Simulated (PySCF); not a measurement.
# Nitrosobenzene (C6H5NO): NMR shifts and spin-spin couplings at several levels of theory, part 2 of 3

PySCF 2.14.0. Atoms count from 0. The steps go on from the part before.

## Step 5: Spin-spin couplings: B3LYP/6-31G-J

Job settings and geometry (Å):

```
{"job": {"kind": "j", "xc": "B3LYP", "basis": "6-31G-J"}, "charge": 0, "multiplicity": 1}
O     -2.316656    -2.247350     0.108552
N     -2.268450    -1.089390    -0.209224
C     -0.978788    -0.473917    -0.091245
C     -0.916603     0.872158    -0.454476
C      0.296833     1.549216    -0.368445
C      1.431739     0.872438     0.078766
C      1.362903    -0.478534     0.441134
C      0.156471    -1.158508     0.357772
H     -1.833150     1.357245    -0.798057
H      0.361338     2.602778    -0.648824
H      2.385434     1.401522     0.147256
H      2.260885    -0.994468     0.789209
H      0.053659    -2.211188     0.629109
```

Method: B3LYP/6-31G-J indirect spin-spin coupling, non-relativistic, gas phase.

The program printed:

```text
coarse grid: 11768 points
cycle   1  E = -361.4520426621  dE =  1.479e+00  |g| = 7.390e-01  |ddm| = 4.233e+00
cycle   2  E = -360.9511150452  dE =  5.009e-01  |g| = 1.762e+00  |ddm| = 2.490e+00
cycle   3  E = -361.5608304157  dE = -6.097e-01  |g| = 1.494e-01  |ddm| = 1.998e+00
cycle   4  E = -361.5656232246  dE = -4.793e-03  |g| = 7.307e-02  |ddm| = 2.699e-01
cycle   5  E = -361.5669108613  dE = -1.288e-03  |g| = 2.486e-02  |ddm| = 1.205e-01
cycle   6  E = -361.5670646722  dE = -1.538e-04  |g| = 4.187e-03  |ddm| = 3.372e-02
cycle   7  E = -361.5670683563  dE = -3.684e-06  |g| = 2.262e-03  |ddm| = 7.520e-03
final grid: 116312 points
cycle   8  E = -361.5008094731  dE = -1.060e-04  |g| = 8.757e-03  |ddm| = 3.488e-02
cycle   9  E = -361.5007635751  dE =  4.590e-05  |g| = 1.678e-02  |ddm| = 2.555e-02
cycle  10  E = -361.5008241353  dE = -6.056e-05  |g| = 3.526e-03  |ddm| = 1.897e-02
cycle  11  E = -361.5008262856  dE = -2.150e-06  |g| = 1.010e-03  |ddm| = 3.908e-03
cycle  12  E = -361.5008265240  dE = -2.383e-07  |g| = 3.176e-04  |ddm| = 1.516e-03
cycle  13  E = -361.5008265508  dE = -2.677e-08  |g| = 8.296e-05  |ddm| = 4.585e-04
cycle  14  E = -361.5008265526  dE = -1.879e-09  |g| = 1.244e-05  |ddm| = 1.158e-04
cycle  15  E = -361.5008265527  dE = -2.740e-11  |g| = 4.465e-06  |ddm| = 1.903e-05
converged SCF energy = -361.5008265527

Indirect spin-spin couplings (Hz)
  i      j    bonds     total        FC       PSO       DSO        SD
  0 O    1 N    1   1202.899   -37.555   -67.763     0.049  1308.168
  0 O    2 C    2      1.355    -0.773     2.114     0.014         -
  0 O    3 C    3     -0.887    -1.754     0.812     0.055         -
  0 O    4 C    4      0.888     0.488     0.358     0.042         -
  0 O    5 C    5     -0.818    -0.727    -0.125     0.034         -
  0 O    6 C    4     -0.373    -0.160    -0.243     0.030         -
  0 O    7 C    3    -10.369    -4.458    -5.896    -0.014         -
  0 O    8 H    4      2.168     0.619     1.349     0.199         -
  0 O    9 H    5      0.398    -0.288     0.518     0.168         -
  0 O   10 H    6      0.700     0.419     0.132     0.148         -
  0 O   12 H    4     -1.763     0.244    -1.818    -0.189         -
  1 N    2 C    1     32.589    22.393     3.225    -0.130     7.101
  1 N    3 C    2    -27.569   -11.092     0.653    -0.017   -17.112
  1 N    4 C    3     -4.210    -2.483     0.102     0.022    -1.850
  1 N    5 C    4     -1.014     0.458     0.120     0.023    -1.615
  1 N    6 C    3      1.051     0.077    -0.308     0.027     1.254
  1 N    7 C    2     63.161     0.705    -3.057     0.001    65.511
  1 N    8 H    3      3.640    -1.990     0.591    -0.108     5.147
  1 N    9 H    4     -0.431    -0.288     0.179     0.101    -0.423
  1 N   11 H    4     -0.191     0.314    -0.024     0.126    -0.606
  1 N   12 H    3      5.263    -0.815    -0.349     0.022     6.405
  2 C    3 C    1     73.112    79.520    -6.706     0.298         -
  2 C    4 C    2     -0.357    -0.348    -0.029     0.020         -
  2 C    5 C    3      7.687     7.343     0.316     0.028         -
  2 C    6 C    2     -0.712    -0.755     0.021     0.022         -
  2 C    7 C    1     64.549    70.826    -6.583     0.306         -
  2 C    8 H    2     -2.317    -1.033    -1.148    -0.135         -
  2 C    9 H    3      8.406     8.764     0.055    -0.412         -
  2 C   10 H    4     -2.187    -1.966     0.139    -0.359         -
  2 C   11 H    3      7.604     7.933     0.080    -0.410         -
  2 C   12 H    2     -2.074    -0.788    -1.184    -0.102         -
  3 C    4 C    1     61.712    68.561    -7.087     0.239         -
  3 C    5 C    2     -1.762    -2.087     0.333    -0.008         -
  3 C    6 C    3      7.130     6.821     0.307     0.002         -
  3 C    7 C    2      1.174     1.347    -0.171    -0.002         -
  3 C    8 H    1    178.222   177.170     0.042     1.011         -
  3 C    9 H    2      1.117     2.484    -1.070    -0.297         -
  3 C   10 H    3      8.621     8.994     0.103    -0.476         -
  3 C   11 H    4     -2.004    -1.729     0.140    -0.415         -
  3 C   12 H    3      5.823     6.197     0.093    -0.467         -
  4 C    5 C    1     61.393    68.269    -7.104     0.229         -
  4 C    6 C    2     -1.463    -1.460     0.011    -0.014         -
  4 C    7 C    3      7.066     6.721     0.344     0.002         -
  4 C    8 H    2      0.851     2.179    -1.008    -0.320         -
  4 C    9 H    1    176.408   175.078     0.393     0.937         -
  4 C   10 H    2      0.964     2.328    -1.052    -0.311         -
  4 C   11 H    3      8.455     8.865     0.073    -0.483         -
  4 C   12 H    4     -1.749    -1.533     0.194    -0.411         -
  5 C    6 C    1     60.971    67.517    -6.776     0.230         -
  5 C    7 C    2     -1.682    -2.039     0.364    -0.007         -
  5 C    8 H    3      8.538     8.903     0.113    -0.478         -
  5 C    9 H    2      1.248     2.641    -1.070    -0.322         -
  5 C   10 H    1    173.284   172.166     0.199     0.919         -
  5 C   11 H    2      1.612     2.943    -1.020    -0.310         -
  5 C   12 H    3      8.859     9.242     0.082    -0.464         -
  6 C    7 C    1     63.618    70.763    -7.388     0.242         -
  6 C    8 H    4     -1.607    -1.385     0.197    -0.419         -
  6 C    9 H    3      8.591     9.001     0.073    -0.483         -
  6 C   10 H    2      1.236     2.548    -1.009    -0.303         -
  6 C   11 H    1    175.871   174.564     0.367     0.940         -
  6 C   12 H    2      0.525     1.890    -1.058    -0.307         -
  7 C    8 H    3      5.449     5.787     0.132    -0.470         -
  7 C    9 H    4     -2.019    -1.775     0.167    -0.411         -
  7 C   10 H    3      8.643     8.996     0.116    -0.469         -
  7 C   11 H    2      1.390     2.798    -1.121    -0.287         -
  7 C   12 H    1    179.626   178.519     0.042     1.065         -
  8 H    9 H    3      9.270     9.655    -0.001    -0.385         -
  8 H   11 H    5     -0.328     0.783     0.664    -1.775         -
  8 H   12 H    4      0.518     1.664     0.709    -1.855         -
  9 H   10 H    3      9.053     9.438    -0.029    -0.356         -
  9 H   12 H    5     -0.193     0.897     0.659    -1.748         -
 10 H   11 H    3      8.765     9.122    -0.026    -0.331         -
 10 H   12 H    4     -0.164     0.940     0.624    -1.728         -
 11 H   12 H    3      9.855    10.196    -0.026    -0.315         -
```

Run time: 16 s. Hardware: 1 thread, shared host.

It converged, yet the result is unsound: the reference is near a triplet instability, so Fermi-contact and spin-dipole terms are unreliable. Its HOMO lies at -5.95 eV, against -6.46 eV in step 3 (PBE0/pcSseg-0), a different level, so the two don't compare directly.

## Step 6: Indirect couplings: B3LYP/def2-TZVP

Settings changed since step 5:

```diff
@@ -1,2 +1,2 @@
-{"job": {"kind": "j", "xc": "B3LYP", "basis": "6-31G-J"}, "charge": 0, "multiplicity": 1}
+{"job": {"kind": "j", "xc": "B3LYP", "basis": "def2-TZVP"}, "charge": 0, "multiplicity": 1}
 O     -2.316656    -2.247350     0.108552
```

Level: B3LYP/def2-TZVP indirect spin-spin coupling, non-relativistic, gas phase.

The program printed:

```text
coarse grid: 11768 points
cycle   1  E = -361.5749847266  dE =  1.380e+00  |g| = 7.662e-01  |ddm| = 4.063e+00
cycle   2  E = -361.1370548182  dE =  4.379e-01  |g| = 1.719e+00  |ddm| = 1.011e+01
cycle   3  E = -361.6785271515  dE = -5.415e-01  |g| = 2.034e-01  |ddm| = 7.383e+00
cycle   4  E = -361.6861673878  dE = -7.640e-03  |g| = 9.768e-02  |ddm| = 4.221e-01
cycle   5  E = -361.6883751266  dE = -2.208e-03  |g| = 2.909e-02  |ddm| = 5.311e-01
cycle   6  E = -361.6885657742  dE = -1.906e-04  |g| = 7.737e-03  |ddm| = 2.840e-01
cycle   7  E = -361.6885782826  dE = -1.251e-05  |g| = 2.981e-03  |ddm| = 5.426e-02
cycle   8  E = -361.6885805667  dE = -2.284e-06  |g| = 7.116e-04  |ddm| = 4.843e-03
final grid: 116312 points
cycle   9  E = -361.6800338237  dE = -4.600e-05  |g| = 6.765e-03  |ddm| = 1.261e-01
cycle  10  E = -361.6800055143  dE =  2.831e-05  |g| = 1.348e-02  |ddm| = 2.086e-02
cycle  11  E = -361.6800429001  dE = -3.739e-05  |g| = 2.694e-03  |ddm| = 3.015e-02
cycle  12  E = -361.6800442071  dE = -1.307e-06  |g| = 4.997e-04  |ddm| = 1.060e-02
cycle  13  E = -361.6800442558  dE = -4.873e-08  |g| = 2.570e-04  |ddm| = 3.575e-03
cycle  14  E = -361.6800442728  dE = -1.704e-08  |g| = 5.726e-05  |ddm| = 2.027e-03
cycle  15  E = -361.6800442735  dE = -6.585e-10  |g| = 2.825e-05  |ddm| = 1.183e-04
converged SCF energy = -361.6800442735

Indirect spin-spin couplings (Hz)
  i      j    bonds     total        FC       PSO       DSO        SD
  0 O    1 N    1   -230.459   -30.787   -56.462     0.024  -143.234
  0 O    2 C    2      0.805    -0.444     1.223     0.026         -
  0 O    3 C    3     -1.080    -1.763     0.623     0.060         -
  0 O    4 C    4      0.514     0.210     0.260     0.045         -
  0 O    5 C    5     -0.645    -0.434    -0.247     0.036         -
  0 O    6 C    4     -0.652    -0.372    -0.312     0.032         -
  0 O    7 C    3     -9.260    -4.404    -4.846    -0.011         -
  0 O    8 H    4      1.796     0.391     1.189     0.217         -
  0 O    9 H    5      0.253    -0.202     0.279     0.176         -
  0 O   10 H    6      0.294     0.251    -0.110     0.154         -
  0 O   11 H    5     -0.291    -0.152    -0.252     0.113         -
  0 O   12 H    4     -2.149    -0.126    -1.832    -0.191         -
  1 N    2 C    1     17.287    16.606     2.902    -0.122    -2.099
  1 N    3 C    2     -8.501   -11.427     0.605    -0.018     2.338
  1 N    4 C    3     -2.265    -2.494     0.079     0.022     0.129
  1 N    5 C    4      0.751     0.343     0.043     0.023     0.341
  1 N    6 C    3     -0.762     0.003    -0.359     0.029    -0.434
  1 N    7 C    2     -9.338     0.574    -2.636     0.004    -7.281
  1 N    8 H    3     -2.011    -2.060     0.731    -0.117    -0.565
  1 N   10 H    5     -0.330    -0.328    -0.063     0.122    -0.061
  1 N   11 H    4      0.285     0.243    -0.173     0.131     0.083
  1 N   12 H    3     -2.203    -0.841    -0.547     0.039    -0.854
  2 C    3 C    1     71.782    78.083    -6.587     0.286         -
  2 C    4 C    2      0.400     0.432    -0.049     0.017         -
  2 C    5 C    3      6.961     6.664     0.271     0.026         -
  2 C    6 C    2      0.254     0.228     0.007     0.020         -
  2 C    7 C    1     66.142    72.245    -6.399     0.296         -
  2 C    8 H    2     -1.219     0.021    -1.083    -0.157         -
  2 C    9 H    3      7.531     7.715     0.236    -0.420         -
  2 C   10 H    4     -1.566    -1.476     0.276    -0.366         -
  2 C   11 H    3      7.023     7.180     0.260    -0.417         -
  2 C   12 H    2     -1.271    -0.036    -1.116    -0.119         -
  3 C    4 C    1     60.736    67.397    -6.886     0.225         -
  3 C    5 C    2     -0.816    -1.131     0.327    -0.012         -
  3 C    6 C    3      6.465     6.175     0.291    -0.001         -
  3 C    7 C    2      2.251     2.420    -0.162    -0.006         -
  3 C    8 H    1    163.060   162.137    -0.005     0.928         -
  3 C    9 H    2      2.152     3.387    -0.918    -0.317         -
  3 C   10 H    3      7.894     8.082     0.299    -0.487         -
  3 C   11 H    4     -1.345    -1.223     0.302    -0.424         -
  3 C   12 H    3      5.248     5.425     0.301    -0.478         -
  4 C    5 C    1     60.499    67.263    -6.979     0.215         -
  4 C    6 C    2     -0.500    -0.497     0.015    -0.018         -
  4 C    7 C    3      6.409     6.074     0.336    -0.001         -
  4 C    8 H    2      1.990     3.185    -0.854    -0.340         -
  4 C    9 H    1    162.271   161.029     0.392     0.850         -
  4 C   10 H    2      2.025     3.254    -0.897    -0.333         -
  4 C   11 H    3      7.767     7.981     0.280    -0.494         -
  4 C   12 H    4     -1.032    -0.975     0.363    -0.420         -
  5 C    6 C    1     59.998    66.389    -6.608     0.217         -
  5 C    7 C    2     -0.761    -1.112     0.362    -0.011         -
  5 C    8 H    3      7.808     7.994     0.303    -0.489         -
  5 C    9 H    2      2.334     3.591    -0.914    -0.343         -
  5 C   10 H    1    159.413   158.361     0.221     0.830         -
  5 C   11 H    2      2.689     3.880    -0.860    -0.331         -
  5 C   12 H    3      8.138     8.339     0.275    -0.475         -
  6 C    7 C    1     62.281    69.326    -7.272     0.228         -
  6 C    8 H    4     -0.911    -0.848     0.365    -0.428         -
  6 C    9 H    3      7.884     8.101     0.276    -0.494         -
  6 C   10 H    2      2.241     3.416    -0.851    -0.324         -
  6 C   11 H    1    161.812   160.600     0.359     0.853         -
  6 C   12 H    2      1.844     3.091    -0.919    -0.328         -
  7 C    8 H    3      4.964     5.091     0.355    -0.481         -
  7 C    9 H    4     -1.349    -1.255     0.326    -0.420         -
  7 C   10 H    3      7.819     7.996     0.304    -0.481         -
  7 C   11 H    2      2.396     3.697    -0.993    -0.308         -
  7 C   12 H    1    165.296   164.386    -0.071     0.981         -
  8 H    9 H    3      6.583     6.747     0.278    -0.442         -
  8 H   10 H    4      0.793     1.198     1.398    -1.804         -
  8 H   12 H    4      1.364     1.745     1.507    -1.887         -
  9 H   10 H    3      6.382     6.539     0.256    -0.413         -
  9 H   11 H    4      0.703     1.105     1.404    -1.807         -
  9 H   12 H    5      0.196     0.585     1.387    -1.777         -
 10 H   11 H    3      6.160     6.300     0.249    -0.388         -
 10 H   12 H    4      0.769     1.169     1.361    -1.761         -
 11 H   12 H    3      7.020     7.176     0.217    -0.373         -
```

Run time: 59 s. Hardware: 1 thread, shared host.

A normal end doesn't make this result sound: the reference is near a triplet instability, so Fermi-contact and spin-dipole terms are unreliable. Its HOMO lies at -6.24 eV, against -6.46 eV in step 3 (PBE0/pcSseg-0), a different level, so the two don't compare directly.

## Step 7: J couplings: B3LYP/cc-pVTZ

Settings changed since step 6:

```diff
@@ -1,2 +1,2 @@
-{"job": {"kind": "j", "xc": "B3LYP", "basis": "def2-TZVP"}, "charge": 0, "multiplicity": 1}
+{"job": {"kind": "j", "xc": "B3LYP", "basis": "cc-pVTZ"}, "charge": 0, "multiplicity": 1}
 O     -2.316656    -2.247350     0.108552
```

Method: B3LYP/cc-pVTZ indirect spin-spin coupling, non-relativistic, gas phase.

The program printed:

```text
coarse grid: 11768 points
cycle   1  E = -361.5615757039  dE =  1.380e+00  |g| = 7.701e-01  |ddm| = 8.450e+00
cycle   2  E = -361.1268925366  dE =  4.347e-01  |g| = 1.721e+00  |ddm| = 4.716e+00
cycle   3  E = -361.6655645723  dE = -5.387e-01  |g| = 2.031e-01  |ddm| = 3.263e+00
cycle   4  E = -361.6732294903  dE = -7.665e-03  |g| = 9.576e-02  |ddm| = 4.638e-01
cycle   5  E = -361.6753267505  dE = -2.097e-03  |g| = 2.865e-02  |ddm| = 2.659e-01
cycle   6  E = -361.6755084287  dE = -1.817e-04  |g| = 7.648e-03  |ddm| = 1.248e-01
cycle   7  E = -361.6755205247  dE = -1.210e-05  |g| = 2.907e-03  |ddm| = 2.253e-02
cycle   8  E = -361.6755226762  dE = -2.151e-06  |g| = 7.050e-04  |ddm| = 5.386e-03
final grid: 116312 points
cycle   9  E = -361.6692419498  dE = -5.732e-05  |g| = 6.605e-03  |ddm| = 1.392e-01
cycle  10  E = -361.6692165885  dE =  2.536e-05  |g| = 1.291e-02  |ddm| = 2.813e-02
cycle  11  E = -361.6692506475  dE = -3.406e-05  |g| = 2.722e-03  |ddm| = 2.065e-02
cycle  12  E = -361.6692519679  dE = -1.320e-06  |g| = 4.796e-04  |ddm| = 5.689e-03
cycle  13  E = -361.6692520095  dE = -4.155e-08  |g| = 2.582e-04  |ddm| = 1.725e-03
cycle  14  E = -361.6692520264  dE = -1.695e-08  |g| = 6.115e-05  |ddm| = 9.057e-04
cycle  15  E = -361.6692520272  dE = -7.657e-10  |g| = 2.907e-05  |ddm| = 1.209e-04
converged SCF energy = -361.6692520272

Indirect spin-spin couplings (Hz)
  i      j    bonds     total        FC       PSO       DSO        SD
  0 O    1 N    1   -223.119   -22.996   -55.935     0.024  -144.213
  0 O    2 C    2      0.575    -0.526     1.075     0.026         -
  0 O    3 C    3     -1.035    -1.719     0.625     0.060         -
  0 O    4 C    4      0.488     0.182     0.262     0.044         -
  0 O    5 C    5     -0.372    -0.155    -0.253     0.036         -
  0 O    6 C    4     -0.843    -0.570    -0.305     0.032         -
  0 O    7 C    3     -7.705    -2.891    -4.803    -0.011         -
  0 O    8 H    4      1.651     0.269     1.165     0.216         -
  0 O    9 H    5      0.287    -0.162     0.273     0.176         -
  0 O   10 H    6      0.184     0.147    -0.118     0.154         -
  0 O   11 H    5     -0.243    -0.101    -0.255     0.113         -
  0 O   12 H    4     -2.237    -0.188    -1.858    -0.191         -
  1 N    2 C    1     18.235    17.687     2.856    -0.123    -2.186
  1 N    3 C    2     -5.580    -8.515     0.599    -0.018     2.354
  1 N    4 C    3     -1.949    -2.177     0.077     0.022     0.129
  1 N    5 C    4      0.621     0.217     0.039     0.023     0.342
  1 N    6 C    3     -0.587     0.159    -0.351     0.028    -0.423
  1 N    7 C    2     -9.521     0.366    -2.596     0.004    -7.294
  1 N    8 H    3     -2.096    -2.154     0.730    -0.117    -0.555
  1 N   10 H    5     -0.240    -0.236    -0.068     0.122    -0.059
  1 N   11 H    4      0.259     0.217    -0.177     0.131     0.087
  1 N   12 H    3     -2.346    -0.915    -0.545     0.039    -0.925
  2 C    3 C    1     76.651    82.934    -6.570     0.288         -
  2 C    4 C    2     -0.362    -0.332    -0.047     0.018         -
  2 C    5 C    3      0.640     0.347     0.266     0.027         -
  2 C    6 C    2     -0.468    -0.493     0.004     0.021         -
  2 C    7 C    1     72.175    78.260    -6.382     0.297         -
  2 C    8 H    2     -0.423     0.805    -1.068    -0.160         -
  2 C    9 H    3      7.210     7.378     0.253    -0.421         -
  2 C   10 H    4     -1.180    -1.104     0.291    -0.366         -
  2 C   11 H    3      6.699     6.840     0.277    -0.418         -
  2 C   12 H    2     -0.593     0.634    -1.104    -0.122         -
  3 C    4 C    1     65.097    71.719    -6.848     0.227         -
  3 C    5 C    2     -1.203    -1.508     0.315    -0.011         -
  3 C    6 C    3      1.236     0.960     0.276     0.000         -
  3 C    7 C    2      1.000     1.146    -0.141    -0.005         -
  3 C    8 H    1    154.471   153.429     0.144     0.898         -
  3 C    9 H    2      2.065     3.285    -0.900    -0.320         -
  3 C   10 H    3      7.330     7.500     0.317    -0.488         -
  3 C   11 H    4     -0.986    -0.879     0.318    -0.425         -
  3 C   12 H    3      4.855     5.016     0.318    -0.479         -
  4 C    5 C    1     63.815    70.542    -6.945     0.217         -
  4 C    6 C    2     -0.903    -0.907     0.021    -0.017         -
  4 C    7 C    3      1.302     0.981     0.321    -0.000         -
  4 C    8 H    2      1.955     3.133    -0.834    -0.344         -
  4 C    9 H    1    154.520   153.162     0.539     0.820         -
  4 C   10 H    2      2.114     3.332    -0.883    -0.336         -
  4 C   11 H    3      7.302     7.498     0.299    -0.495         -
  4 C   12 H    4     -0.650    -0.605     0.375    -0.420         -
  5 C    6 C    1     62.636    68.991    -6.573     0.218         -
  5 C    7 C    2     -1.107    -1.449     0.352    -0.010         -
  5 C    8 H    3      7.249     7.418     0.321    -0.490         -
  5 C    9 H    2      2.343     3.583    -0.894    -0.346         -
  5 C   10 H    1    151.596   150.426     0.370     0.800         -
  5 C   11 H    2      2.652     3.829    -0.842    -0.334         -
  5 C   12 H    3      7.555     7.740     0.292    -0.476         -
  6 C    7 C    1     66.618    73.623    -7.235     0.230         -
  6 C    8 H    4     -0.571    -0.520     0.377    -0.429         -
  6 C    9 H    3      7.422     7.621     0.296    -0.495         -
  6 C   10 H    2      2.280     3.444    -0.837    -0.327         -
  6 C   11 H    1    154.124   152.797     0.504     0.823         -
  6 C   12 H    2      1.892     3.121    -0.898    -0.331         -
  7 C    8 H    3      4.586     4.695     0.372    -0.482         -
  7 C    9 H    4     -0.953    -0.874     0.341    -0.421         -
  7 C   10 H    3      7.276     7.435     0.323    -0.482         -
  7 C   11 H    2      2.352     3.639    -0.977    -0.311         -
  7 C   12 H    1    156.712   155.689     0.072     0.951         -
  8 H    9 H    3      6.819     6.969     0.304    -0.455         -
  8 H   10 H    4      0.793     1.112     1.493    -1.811         -
  8 H   11 H    5      0.165     0.480     1.496    -1.810         -
  8 H   12 H    4      1.287     1.582     1.600    -1.895         -
  9 H   10 H    3      6.588     6.734     0.279    -0.425         -
  9 H   11 H    4      0.744     1.058     1.500    -1.814         -
  9 H   12 H    5      0.268     0.575     1.477    -1.783         -
 10 H   11 H    3      6.360     6.491     0.270    -0.401         -
 10 H   12 H    4      0.770     1.085     1.455    -1.769         -
 11 H   12 H    3      7.248     7.392     0.241    -0.386         -
```

Wall time 69 s (1 thread, shared host).

A normal end doesn't make this result sound: the reference is near a triplet instability, so Fermi-contact and spin-dipole terms are unreliable. Its HOMO lies at -6.18 eV, against -6.46 eV in step 3 (PBE0/pcSseg-0), a different level, so the two don't compare directly.

[end of part 2 of 3]
